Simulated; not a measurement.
# C10: relaxing the atoms, batch in weak fields and harmonic vibrations


Method: DFT unrestricted wB97X-V, Gaussian basis cc-pVTZ, and further levels as typed in the inputs.

## 1. The starting structure

Bond lengths: C1–C2 1.300 Å, C2–C3 1.285 Å, C3–C4 1.285 Å, C4–C5 1.285 Å, C5–C6 1.285 Å, C6–C7 1.285 Å, C7–C8 1.285 Å, C8–C9 1.285 Å, C9–C10 1.300 Å. Angles: C1–C2–C3 180.0°, C2–C3–C4 180.0°, C3–C4–C5 180.0°, C4–C5–C6 180.0°, C5–C6–C7 180.0°, C6–C7–C8 180.0°, C7–C8–C9 180.0°, C8–C9–C10 180.0°.

Coordinates:

```xyz
10

C     0.0000    0.0000   -5.7975
C     0.0000    0.0000   -4.4975
C     0.0000    0.0000   -3.2125
C     0.0000    0.0000   -1.9275
C     0.0000    0.0000   -0.6425
C     0.0000    0.0000    0.6425
C     0.0000    0.0000    1.9275
C     0.0000    0.0000    3.2125
C     0.0000    0.0000    4.4975
C     0.0000    0.0000    5.7975
```

## 2. Relaxing the atoms: C10

input.yaml

```yaml
relax:
  f_tol: 0.001
  max_steps: 200
crystal:
  periodic: [false, false, false]
  atoms:
    - { symbol: C, position_ang: [0.0, 0.0, -5.7975] }
    - { symbol: C, position_ang: [0.0, 0.0, -4.4975] }
    - { symbol: C, position_ang: [0.0, 0.0, -3.2125] }
    - { symbol: C, position_ang: [0.0, 0.0, -1.9275] }
    - { symbol: C, position_ang: [0.0, 0.0, -0.6425] }
    - { symbol: C, position_ang: [0.0, 0.0, 0.6425] }
    - { symbol: C, position_ang: [0.0, 0.0, 1.9275] }
    - { symbol: C, position_ang: [0.0, 0.0, 3.2125] }
    - { symbol: C, position_ang: [0.0, 0.0, 4.4975] }
    - { symbol: C, position_ang: [0.0, 0.0, 5.7975] }
magnetization:
  spin_polarized: true
  initial_magnetization: 2
basis:
  gaussian: { orbitals: cc-pVTZ }
hamiltonian:
  xc: { name: wB97X-V }
```

Command:

```
> dft run input.yaml --threads 8 --pin off --max-ram 16384MiB --backend cpu --events-out ev --progress --plain --runs-dir out
```

Log, cut to the lines that bear on the results:

```text
Warning: RAYON_NUM_THREADS=8 ignored (pool sized by the plan → 8); use --threads N
[...]
Functional definition: wB97X-V
[...]
      + integral(e_c_pw_opposite_spin*poly(b97_u_opposite, cos0, cos1)) + vv10(b, c)
1640 factors; their error is unknown
368 factors; integrals over basis functions are off by at most 8.9e-6 eV
[...]
mean field -10354.74295837 eV, -380.5297850232 hartree, gradient 3.1e-5 eV, S^2 2.366608; 2 other end points of the search recorded, 0 dependent functions left out
[...]
reference -10354.74295624 eV, -380.5297849450 hartree; 31, 29 occupied and 269, 271 virtual orbitals, 1640 factors
relax step   1: F+E_penalty+E_count = -10354.74295837 eV  Δ(F+E_penalty+E_count) = +0.000e0 eV  max|allowed force component| = 1.080e0 eV/Å  Δτ_max = 0.0000 Å  (96 SCF iters, accepted)
[...]
relax step   4: F+E_penalty+E_count = -10354.77858508 eV  Δ(F+E_penalty+E_count) = -2.204e-6 eV  max|allowed force component| = 2.161e-2 eV/Å  Δτ_max = 0.0006 Å  (63 SCF iters, accepted)
[...]
relax step   5: F+E_penalty+E_count = -10354.77858970 eV  Δ(F+E_penalty+E_count) = -4.616e-6 eV  max|allowed force component| = 1.271e-4 eV/Å  Δτ_max = 0.0003 Å  (61 SCF iters, accepted)
1640 factors; their error is unknown
368 factors; integrals over basis functions are off by at most 8.8e-6 eV
[...]
mean field -10354.77858970 eV, -380.5310944504 hartree, gradient 8.9e-6 eV, S^2 2.345826; 3 other end points of the search recorded, 0 dependent functions left out
[...]
reference -10354.77858756 eV, -380.5310943717 hartree; 31, 29 occupied and 269, 271 virtual orbitals, 1640 factors
Total energy: -10354.77858756 eV, -380.5310943717 hartree
Atom 0 at     0.000000     0.000000    -5.760587 Å, force    -0.000000    -0.000000     0.000035 eV/Å
Atom 1 at     0.000000    -0.000000    -4.474749 Å, force    -0.000000    -0.000000     0.000038 eV/Å
Atom 2 at    -0.000000    -0.000000    -3.185863 Å, force    -0.000000     0.000000    -0.000127 eV/Å
Atom 3 at    -0.000000    -0.000000    -1.914720 Å, force     0.000000     0.000000     0.000082 eV/Å
Atom 4 at    -0.000000    -0.000000    -0.636571 Å, force    -0.000000    -0.000000    -0.000028 eV/Å
Atom 5 at    -0.000000     0.000000     0.636571 Å, force     0.000000     0.000000     0.000028 eV/Å
Atom 6 at    -0.000000     0.000000     1.914720 Å, force     0.000000    -0.000000    -0.000082 eV/Å
Atom 7 at    -0.000000     0.000000     3.185863 Å, force    -0.000000     0.000000     0.000127 eV/Å
Atom 8 at     0.000000     0.000000     4.474749 Å, force     0.000000     0.000000    -0.000038 eV/Å
Atom 9 at     0.000000    -0.000000     5.760587 Å, force    -0.000000     0.000000    -0.000035 eV/Å
Dipole moment:     0.000000     0.000000     0.000000 e Å
```

Wall time 3.4 min (8 threads of Arm Neoverse V1, shared host); peak memory 2 GiB.

Relaxation path:

| step | energy from step 1 (eV) | largest force component (eV/Å) |
| --- | --- | --- |
| 1 | 0.0000 | 1.0799 |
| 2 | -0.0339 | 0.3279 |
| 3 | -0.0356 | 0.0227 |
| 4 | -0.0356 | 0.0216 |
| 5 | -0.0356 | 0.0001 |

Step 1 is the start.

Before: Bond lengths: C1–C2 1.300 Å, C2–C3 1.285 Å, C3–C4 1.285 Å, C4–C5 1.285 Å, C5–C6 1.285 Å, C6–C7 1.285 Å, C7–C8 1.285 Å, C8–C9 1.285 Å, C9–C10 1.300 Å. Angles: C1–C2–C3 180.0°, C2–C3–C4 180.0°, C3–C4–C5 180.0°, C4–C5–C6 180.0°, C5–C6–C7 180.0°, C6–C7–C8 180.0°, C7–C8–C9 180.0°, C8–C9–C10 180.0°.

After: Bond lengths: C1–C2 1.286 Å, C2–C3 1.289 Å, C3–C4 1.271 Å, C4–C5 1.278 Å, C5–C6 1.273 Å, C6–C7 1.278 Å, C7–C8 1.271 Å, C8–C9 1.289 Å, C9–C10 1.286 Å. Angles: C1–C2–C3 180.0°, C2–C3–C4 180.0°, C3–C4–C5 180.0°, C4–C5–C6 180.0°, C5–C6–C7 180.0°, C6–C7–C8 180.0°, C7–C8–C9 180.0°, C8–C9–C10 180.0°.

## 3. Batch in weak fields

It takes the final geometry of step 2.

input.yaml

```yaml
magnetization:
  spin_polarized: true
  initial_magnetization: 2
hamiltonian:
  xc: { name: wB97X-V }
batch:
  members: [f0p.yaml, f0m.yaml, f1p.yaml, f1m.yaml, f2p.yaml, f2m.yaml]
output:
  forces: true
# f0m.yaml, one of 6 members:
crystal:
  periodic: [false, false, false]
  atoms:
    - { symbol: C, position_ang: [0.0, 0.0, -5.76058676] }
    - { symbol: C, position_ang: [0.0, 0.0, -4.47474948] }
    - { symbol: C, position_ang: [0.0, 0.0, -3.18586265] }
    - { symbol: C, position_ang: [0.0, 0.0, -1.91472013] }
    - { symbol: C, position_ang: [0.0, 0.0, -0.63657129] }
    - { symbol: C, position_ang: [0.0, 0.0, 0.63657129] }
    - { symbol: C, position_ang: [0.0, 0.0, 1.91472013] }
    - { symbol: C, position_ang: [0.0, 0.0, 3.18586265] }
    - { symbol: C, position_ang: [0.0, 0.0, 4.47474948] }
    - { symbol: C, position_ang: [0.0, 0.0, 5.76058676] }
basis:
  gaussian:
    orbitals: cc-pVTZ
    point_charges:
      - { charge: 2.500062, position_ang: [60.0, 0.0, 0.0] }
      - { charge: -2.500062, position_ang: [-60.0, 0.0, 0.0] }
```

Log, cut to the lines that bear on the results:

```text
Warning: RAYON_NUM_THREADS=8 ignored (pool sized by the plan → 8); use --threads N
[...]
[... 1 set-up line as earlier in the session ...]
[...]
      + integral(e_c_pw_opposite_spin*poly(b97_u_opposite, cos0, cos1)) + vv10(b, c)
[...]
      + integral(e_c_pw_opposite_spin*poly(b97_u_opposite, cos0, cos1)) + vv10(b, c)
[...]
      + integral(e_c_pw_opposite_spin*poly(b97_u_opposite, cos0, cos1)) + vv10(b, c)
[...]
      + integral(e_c_pw_opposite_spin*poly(b97_u_opposite, cos0, cos1)) + vv10(b, c)
[...]
      + integral(e_c_pw_opposite_spin*poly(b97_u_opposite, cos0, cos1)) + vv10(b, c)
[...]
      + integral(e_c_pw_opposite_spin*poly(b97_u_opposite, cos0, cos1)) + vv10(b, c)
Member 0: Total energy: -10354.77869496 eV, -380.5310983185 hartree
Member 0: Atom 0 at     0.000000     0.000000    -5.760587 Å, force    -0.005412     0.000000     0.000033 eV/Å
[...]
Member 3: Atom 1 at     0.000000     0.000000    -4.474749 Å, force    -0.000000    -0.001702     0.000032 eV/Å
Member 3: Atom 2 at     0.000000     0.000000    -3.185863 Å, force    -0.000000    -0.003421    -0.000127 eV/Å
Member 3: Atom 3 at     0.000000     0.000000    -1.914720 Å, force     0.000000     0.000666     0.000078 eV/Å
Member 3: Atom 4 at     0.000000     0.000000    -0.636571 Å, force     0.000000    -0.001003    -0.000023 eV/Å
Member 3: Atom 5 at     0.000000     0.000000     0.636571 Å, force    -0.000000    -0.001003     0.000024 eV/Å
Member 3: Atom 6 at     0.000000     0.000000     1.914720 Å, force    -0.000000     0.000666    -0.000078 eV/Å
Member 3: Atom 7 at     0.000000     0.000000     3.185863 Å, force    -0.000000    -0.003421     0.000127 eV/Å
Member 3: Atom 8 at     0.000000     0.000000     4.474749 Å, force     0.000000    -0.001702    -0.000033 eV/Å
Member 3: Atom 9 at     0.000000     0.000000     5.760587 Å, force    -0.000000     0.005412    -0.000032 eV/Å
Member 3: Dipole moment:     0.000000    -0.010873     0.000000 e Å
```

Wall time 5 min (8 threads of Arm Neoverse V1, shared host); peak memory 5.8 GiB.

## 4. Harmonic vibrations

It takes the final geometry of step 3.

input.yaml

```yaml
crystal:
  periodic: [false, false, false]
  atoms:
    - { symbol: C, position_ang: [0.0, 0.0, -5.76058676] }
    - { symbol: C, position_ang: [0.0, 0.0, -4.47474948] }
    - { symbol: C, position_ang: [0.0, 0.0, -3.18586265] }
    - { symbol: C, position_ang: [0.0, 0.0, -1.91472013] }
    - { symbol: C, position_ang: [0.0, 0.0, -0.63657129] }
    - { symbol: C, position_ang: [0.0, 0.0, 0.63657129] }
    - { symbol: C, position_ang: [0.0, 0.0, 1.91472013] }
    - { symbol: C, position_ang: [0.0, 0.0, 3.18586265] }
    - { symbol: C, position_ang: [0.0, 0.0, 4.47474948] }
    - { symbol: C, position_ang: [0.0, 0.0, 5.76058676] }
magnetization:
  spin_polarized: true
  initial_magnetization: 2
basis:
  gaussian: { orbitals: cc-pVTZ }
hamiltonian:
  xc: { name: wB97X-V }
phonons: {}
```

Command:

```
> dft run input.yaml --threads 8 --pin off --max-ram 16384MiB --backend cpu --events-out ev --progress --plain --runs-dir out
```

Log, cut to the lines that bear on the results:

```text
Warning: RAYON_NUM_THREADS=8 ignored (pool sized by the plan → 8); use --threads N
[...]
[... 1 set-up line as earlier in the session ...]
[...]
      + integral(e_c_pw_opposite_spin*poly(b97_u_opposite, cos0, cos1)) + vv10(b, c)
1640 factors; their error is unknown
368 factors; integrals over basis functions are off by at most 8.8e-6 eV
[...]
mean field -10354.77858970 eV, -380.5310944504 hartree, gradient 9.4e-6 eV, S^2 2.345824; 2 other end points of the search recorded, 0 dependent functions left out
[...]
reference -10354.77858756 eV, -380.5310943717 hartree; 31, 29 occupied and 269, 271 virtual orbitals, 1640 factors
[...]
1640 factors; their error is unknown
368 factors; integrals over basis functions are off by at most 8.8e-6 eV
mean field -10354.77858768 eV, -380.5310943761 hartree, gradient 2.8e-6 eV, S^2 2.345827; 0 other end points of the search recorded, 0 dependent functions left out
[...]
reference -10354.77819639 eV, -380.5310799966 hartree; 31, 29 occupied and 269, 271 virtual orbitals, 1640 factors
[...]
1640 factors; their error is unknown
368 factors; integrals over basis functions are off by at most 8.8e-6 eV
[...]
mean field -10354.77856717 eV, -380.5310936225 hartree, gradient 2.3e-6 eV, S^2 2.345827; 0 other end points of the search recorded, 0 dependent functions left out
[...]
reference -10354.77856503 eV, -380.5310935439 hartree; 31, 29 occupied and 269, 271 virtual orbitals, 1640 factors
[...]
1640 factors; their error is unknown
368 factors; integrals over basis functions are off by at most 8.8e-6 eV
mean field -10354.77856717 eV, -380.5310936226 hartree, gradient 2.3e-6 eV, S^2 2.345827; 0 other end points of the search recorded, 0 dependent functions left out
[...]
reference -10354.77856503 eV, -380.5310935439 hartree; 31, 29 occupied and 269, 271 virtual orbitals, 1640 factors
[...]
1640 factors; their error is unknown
368 factors; integrals over basis functions are off by at most 8.8e-6 eV
```

## 5. The output, continued: wb-vib

The log, continued, cut to the lines that bear on the results:

```text
mean field -10354.77856717 eV, -380.5310936225 hartree, gradient 2.3e-6 eV, S^2 2.345827; 0 other end points of the search recorded, 0 dependent functions left out
[...]
reference -10354.77856503 eV, -380.5310935439 hartree; 31, 29 occupied and 269, 271 virtual orbitals, 1640 factors
[...]
1640 factors; their error is unknown
368 factors; integrals over basis functions are off by at most 8.8e-6 eV
mean field -10354.77856717 eV, -380.5310936225 hartree, gradient 2.3e-6 eV, S^2 2.345827; 0 other end points of the search recorded, 0 dependent functions left out
[...]
reference -10354.77856503 eV, -380.5310935439 hartree; 31, 29 occupied and 269, 271 virtual orbitals, 1640 factors
[...]
1640 factors; their error is unknown
368 factors; integrals over basis functions are off by at most 8.8e-6 eV
[...]
Atom 3 at     0.000000     0.000000    -1.914720 Å, force     0.000000     0.000000     0.000079 eV/Å
Atom 4 at     0.000000     0.000000    -0.636571 Å, force    -0.000000     0.000000    -0.000026 eV/Å
Atom 5 at     0.000000     0.000000     0.636571 Å, force     0.000000     0.000000     0.000026 eV/Å
Atom 6 at     0.000000     0.000000     1.914720 Å, force     0.000000    -0.000000    -0.000079 eV/Å
Atom 7 at     0.000000     0.000000     3.185863 Å, force    -0.000000     0.000000     0.000124 eV/Å
Atom 8 at     0.000000     0.000000     4.474749 Å, force     0.000000     0.000000    -0.000033 eV/Å
Atom 9 at     0.000000     0.000000     5.760587 Å, force    -0.000000     0.000000    -0.000038 eV/Å
Dipole moment:     0.000000    -0.000000    -0.000000 e Å
Vibrations: 40.56 40.56 104.04 104.04 183.40 183.40 259.59 259.59 371.51 371.51 419.83 487.60 487.60 537.28 537.28 552.09 552.09 812.15 1177.76 1516.28 1824.90 2018.88 2172.54 2193.86 2227.78 cm⁻¹, zero-point energy 1.204885 eV
```

Wall time 3.9 min (8 threads of Arm Neoverse V1, shared host); peak memory 2 GiB.

Harmonic frequencies from the force constants, rigid motions projected out (i: imaginary):

| mode | cm⁻¹ | IR (km/mol) |
| --- | --- | --- |
| 1 | 41 | 6.4 |
| 2 | 41 | 6.4 |
| 3 | 104 | 0.0 |
| 4 | 104 | 0.0 |
| 5 | 183 | 9.4 |
| 6 | 183 | 9.4 |
| 7 | 260 | 0.0 |
| 8 | 260 | 0.0 |
| 9 | 372 | 1.2 |
| 10 | 372 | 1.2 |
| 11 | 420 | 0.0 |
| 12 | 488 | 0.0 |
| 13 | 488 | 0.0 |
| 14 | 538 | 1.5 |
| 15 | 538 | 1.5 |
| 16 | 552 | 0.0 |
| 17 | 552 | 0.0 |
| 18 | 813 | 0.0 |
| 19 | 1178 | 0.0 |
| 20 | 1517 | 336.1 |
| 21 | 1826 | 0.0 |
| 22 | 2020 | 3341.2 |
| 23 | 2174 | 0.0 |
| 24 | 2195 | 0.0 |
| 25 | 2229 | 5377.7 |

## 6. Relaxing the atoms: unrestricted B2PLYP, Gaussian basis cc-pVTZ

input.yaml

```yaml
relax:
  f_tol: 0.001
  max_steps: 200
crystal:
  periodic: [false, false, false]
  atoms:
    - { symbol: C, position_ang: [0.0, 0.0, -5.7975] }
    - { symbol: C, position_ang: [0.0, 0.0, -4.4975] }
    - { symbol: C, position_ang: [0.0, 0.0, -3.2125] }
    - { symbol: C, position_ang: [0.0, 0.0, -1.9275] }
    - { symbol: C, position_ang: [0.0, 0.0, -0.6425] }
    - { symbol: C, position_ang: [0.0, 0.0, 0.6425] }
    - { symbol: C, position_ang: [0.0, 0.0, 1.9275] }
    - { symbol: C, position_ang: [0.0, 0.0, 3.2125] }
    - { symbol: C, position_ang: [0.0, 0.0, 4.4975] }
    - { symbol: C, position_ang: [0.0, 0.0, 5.7975] }
magnetization:
  spin_polarized: true
  initial_magnetization: 2
basis:
  gaussian: { orbitals: cc-pVTZ }
hamiltonian:
  xc: { name: B2PLYP }
```

Command:

```
> dft run input.yaml --threads 8 --pin off --max-ram 16384MiB --backend cpu --events-out ev --progress --plain --runs-dir out
```

Log, cut to the lines that bear on the results:

```text
Warning: RAYON_NUM_THREADS=8 ignored (pool sized by the plan → 8); use --threads N
[...]
Functional definition: B2PLYP
[...]
2064 factors; integrals over basis functions are off by at most 2.7e-4 eV
[...]
mean field -10337.49091699 eV, -379.8957841964 hartree, gradient 4.2e-6 eV, S^2 2.357178; 6 other end points of the search recorded, 0 dependent functions left out
10 core orbitals not correlated: weight in the atoms' cores, before any rotation towards them, 1.000 or more for the frozen orbitals, at most 0.000 for the correlated occupied ones
reference -10337.49114207 eV, -379.8957924680 hartree; 21, 19 occupied and 269, 271 virtual orbitals, 2064 factors
second order -48.43678775 eV of doubles, -0.00000000 eV of singles
[...]
relax step   1: F+E_penalty+E_count = -10350.56884968 eV  Δ(F+E_penalty+E_count) = +0.000e0 eV  max|allowed force component| = 1.133e0 eV/Å  Δτ_max = 0.0000 Å  (176 SCF iters, accepted)
[...]
Total energy: -10350.59879356 eV, -380.3774897755 hartree
Atom 0 at     0.000000    -0.000000    -5.766676 Å, force    -0.000000    -0.000000    -0.000599 eV/Å
Atom 1 at     0.000000    -0.000000    -4.478319 Å, force     0.000000    -0.000000    -0.000038 eV/Å
Atom 2 at     0.000000     0.000000    -3.187348 Å, force     0.000000     0.000000     0.000914 eV/Å
Atom 3 at    -0.000000     0.000000    -1.916867 Å, force    -0.000000    -0.000000    -0.000259 eV/Å
Atom 4 at    -0.000000     0.000000    -0.636279 Å, force     0.000000    -0.000000     0.000063 eV/Å
Atom 5 at    -0.000000     0.000000     0.636279 Å, force    -0.000000     0.000000    -0.000063 eV/Å
Atom 6 at    -0.000000     0.000000     1.916867 Å, force     0.000000    -0.000000     0.000258 eV/Å
Atom 7 at    -0.000000    -0.000000     3.187348 Å, force    -0.000000    -0.000000    -0.000914 eV/Å
Atom 8 at     0.000000    -0.000000     4.478319 Å, force     0.000000     0.000000     0.000038 eV/Å
Atom 9 at     0.000000    -0.000000     5.766676 Å, force    -0.000000     0.000000     0.000600 eV/Å
Dipole moment:     0.000000     0.000000     0.000000 e Å
```

It took 3.8 min on 8 threads of Arm Neoverse V1, shared host; peak memory 1.8 GiB.

Relaxation path:

```
step  energy from step 1 (eV)  largest force component (eV/Å)
   1                   0.0000                          1.1329
   2                  -0.0273                          0.3635
   3                  -0.0296                          0.0801
   4                  -0.0297                          0.0052
   5                  -0.0297                          0.0009
```

Step 1 is the start.

Before: Bond lengths: C1–C2 1.300 Å, C2–C3 1.285 Å, C3–C4 1.285 Å, C4–C5 1.285 Å, C5–C6 1.285 Å, C6–C7 1.285 Å, C7–C8 1.285 Å, C8–C9 1.285 Å, C9–C10 1.300 Å. Angles: C1–C2–C3 180.0°, C2–C3–C4 180.0°, C3–C4–C5 180.0°, C4–C5–C6 180.0°, C5–C6–C7 180.0°, C6–C7–C8 180.0°, C7–C8–C9 180.0°, C8–C9–C10 180.0°.

After: Bond lengths: C1–C2 1.288 Å, C2–C3 1.291 Å, C3–C4 1.270 Å, C4–C5 1.281 Å, C5–C6 1.273 Å, C6–C7 1.281 Å, C7–C8 1.270 Å, C8–C9 1.291 Å, C9–C10 1.288 Å. Angles: C1–C2–C3 180.0°, C2–C3–C4 180.0°, C3–C4–C5 180.0°, C4–C5–C6 180.0°, C5–C6–C7 180.0°, C6–C7–C8 180.0°, C7–C8–C9 180.0°, C8–C9–C10 180.0°.

## 7. Batch in weak fields

It takes the final geometry of step 6.

input.yaml

```yaml
magnetization:
  spin_polarized: true
  initial_magnetization: 2
hamiltonian:
  xc: { name: B2PLYP }
batch:
  members: [f0p.yaml, f0m.yaml, f1p.yaml, f1m.yaml, f2p.yaml, f2m.yaml]
output:
  forces: true
# f0m.yaml, one of 6 members:
crystal:
  periodic: [false, false, false]
  atoms:
    - { symbol: C, position_ang: [0.0, -1.0e-08, -5.76667561] }
    - { symbol: C, position_ang: [0.0, 0.0, -4.47831853] }
    - { symbol: C, position_ang: [0.0, 0.0, -3.18734761] }
    - { symbol: C, position_ang: [0.0, 0.0, -1.91686727] }
    - { symbol: C, position_ang: [0.0, 0.0, -0.63627897] }
    - { symbol: C, position_ang: [0.0, 1.0e-08, 0.63627897] }
    - { symbol: C, position_ang: [0.0, 0.0, 1.91686726] }
    - { symbol: C, position_ang: [0.0, 0.0, 3.18734761] }
    - { symbol: C, position_ang: [0.0, 0.0, 4.47831853] }
    - { symbol: C, position_ang: [0.0, 0.0, 5.76667562] }
basis:
  gaussian:
    orbitals: cc-pVTZ
    point_charges:
      - { charge: 2.500062, position_ang: [60.0, 0.0, 0.0] }
      - { charge: -2.500062, position_ang: [-60.0, 0.0, 0.0] }
```

Log, cut to the lines that bear on the results:

```text
Warning: RAYON_NUM_THREADS=8 ignored (pool sized by the plan → 8); use --threads N
[...]
[... 1 set-up line as earlier in the session ...]
[...]
Member 1: Total energy: -10350.59888039 eV, -380.3774929663 hartree
Member 1: Atom 0 at     0.000000    -0.000000    -5.766676 Å, force     0.005620     0.000000    -0.000603 eV/Å
Member 1: Atom 1 at     0.000000     0.000000    -4.478319 Å, force    -0.002118    -0.000000    -0.000038 eV/Å
Member 1: Atom 2 at     0.000000     0.000000    -3.187348 Å, force    -0.003231    -0.000000     0.000918 eV/Å
Member 1: Atom 3 at     0.000000     0.000000    -1.916867 Å, force     0.000665     0.000000    -0.000261 eV/Å
Member 1: Atom 4 at     0.000000     0.000000    -0.636279 Å, force    -0.000984     0.000000     0.000064 eV/Å
Member 1: Atom 5 at     0.000000     0.000000     0.636279 Å, force    -0.000984    -0.000000    -0.000065 eV/Å
[...]
Member 4: Atom 1 at     0.000000     0.000000    -4.478319 Å, force    -0.000000    -0.000000    -0.089201 eV/Å
Member 4: Atom 2 at     0.000000     0.000000    -3.187348 Å, force    -0.000000     0.000000     0.062995 eV/Å
Member 4: Atom 3 at     0.000000     0.000000    -1.916867 Å, force     0.000000    -0.000000    -0.038912 eV/Å
Member 4: Atom 4 at     0.000000     0.000000    -0.636279 Å, force    -0.000000     0.000000     0.014499 eV/Å
Member 4: Atom 5 at     0.000000     0.000000     0.636279 Å, force     0.000000    -0.000000     0.013780 eV/Å
Member 4: Atom 6 at     0.000000     0.000000     1.916867 Å, force    -0.000000     0.000000    -0.037986 eV/Å
Member 4: Atom 7 at     0.000000     0.000000     3.187348 Å, force     0.000000    -0.000000     0.060725 eV/Å
Member 4: Atom 8 at     0.000000     0.000000     4.478319 Å, force    -0.000000    -0.000000    -0.089251 eV/Å
Member 4: Atom 9 at     0.000000     0.000000     5.766676 Å, force     0.000000     0.000000     0.052380 eV/Å
Member 4: Dipole moment:    -0.000000     0.000000     0.117770 e Å
```

It took 4.6 min on 8 threads of Arm Neoverse V1, shared host; peak memory 7.1 GiB.

## 8. Summary of results

```
step                                         level  energy above the lowest (eV)  charge  2S+1 typed  ⟨S²⟩  dipole (D)     time
   2  unrestricted wB97X-V, Gaussian basis cc-pVTZ                         0.000       0           3  2.35        0.00  3.4 min
   4  unrestricted wB97X-V, Gaussian basis cc-pVTZ                         0.000       0           3  2.35        0.00  3.9 min
   6   unrestricted B2PLYP, Gaussian basis cc-pVTZ                           n/a       0           3  2.34        0.00  3.8 min
```

Energies compare only among runs of one formula, size, charge, level and basis; each such set counts from its lowest member.

| quantity | value |
| --- | --- |
| mean polarisability (step 3) | 40.16 Å³ |
| harmonic frequencies (step 4) | 41 to 2229 cm⁻¹ |
| zero-point energy (step 4) | 1.205 eV |
| mean polarisability (step 7) | 33.45 Å³ |

In step 4 all modes are real: a minimum.
